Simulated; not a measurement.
# SrMn2As2: the cost of one run

Method: DFT PBE, scalar-relativistic, plane waves, PAW.

2 further runs of the same task are left out: 2 set aside as unsound or not needed.

## (1) Starting point

It takes space group P-3m1 (No. 164, trigonal). The conventional cell has a = 4.296 Å, b = 4.296 Å, c = 7.300 Å, α = 90.00°, β = 90.00°, γ = 120.00°. Sr (site symmetry -3m) has 6 As at 3.15 Å as nearest neighbours. Mn (site symmetry 3m) has 4 As at 2.60 to 2.61 Å as nearest neighbours. Around As (site symmetry 3m) lie 4 Mn at 2.60 to 2.61 Å and 3 Sr at 3.15 Å.

As a file:

```
CELL_PARAMETERS angstrom
4.29620 0.00000 0.00000
-2.14810 3.72062 0.00000
0.00000 0.00000 7.29970
ATOMIC_POSITIONS crystal
Sr 0.00000 0.00000 0.00000
Mn 0.33333 0.66667 0.62310
Mn 0.66667 0.33333 0.37690
As 0.33333 0.66667 0.26670
As 0.66667 0.33333 0.73330
```

## (2) Relax cell and atoms

input.yaml reads:

```yaml
crystal:
  lattice:
    - [4.2962, 0.0, 0.0]
    - [-2.1481, 3.72061834, 0.0]
    - [0.0, 0.0, 7.2997]
  atoms:
    - { symbol: Sr, position: [0.0, 0.0, 0.0] }
    - { symbol: Mn, position: [0.33333333, 0.66666667, 0.6231], spin: 3.5 }
    - { symbol: Mn, position: [0.66666667, 0.33333333, 0.3769], spin: 3.5 }
    - { symbol: As, position: [0.33333333, 0.66666667, 0.2667] }
    - { symbol: As, position: [0.66666667, 0.33333333, 0.7333] }
basis:
  ecutwfc: 420
  ecutrho_ratio: 4
kpoints:
  mp_grid: { grid: [10, 10, 6] }
hamiltonian:
  xc: pbe
scf:
  occupations: { method: gaussian, width: 0.05 }
output:
  forces: true
  stress: true
  eigenvalues: true
  populations: true
magnetization:
  spin_polarized: true
relax:
  f_tol: 0.01
  max_steps: 60
  cell: { stress_tol: 0.04 }
```

Launch:

```console
$ dft run input.yaml --threads 4 --pin off --max-ram 10240MiB --backend cpu --events-out ev --progress --plain --runs-dir out
```

Q: Estimate wall time and peak memory on 4 threads of Arm Neoverse V2, shared host.

About 2.1 min, with a peak of 0.88 GiB.
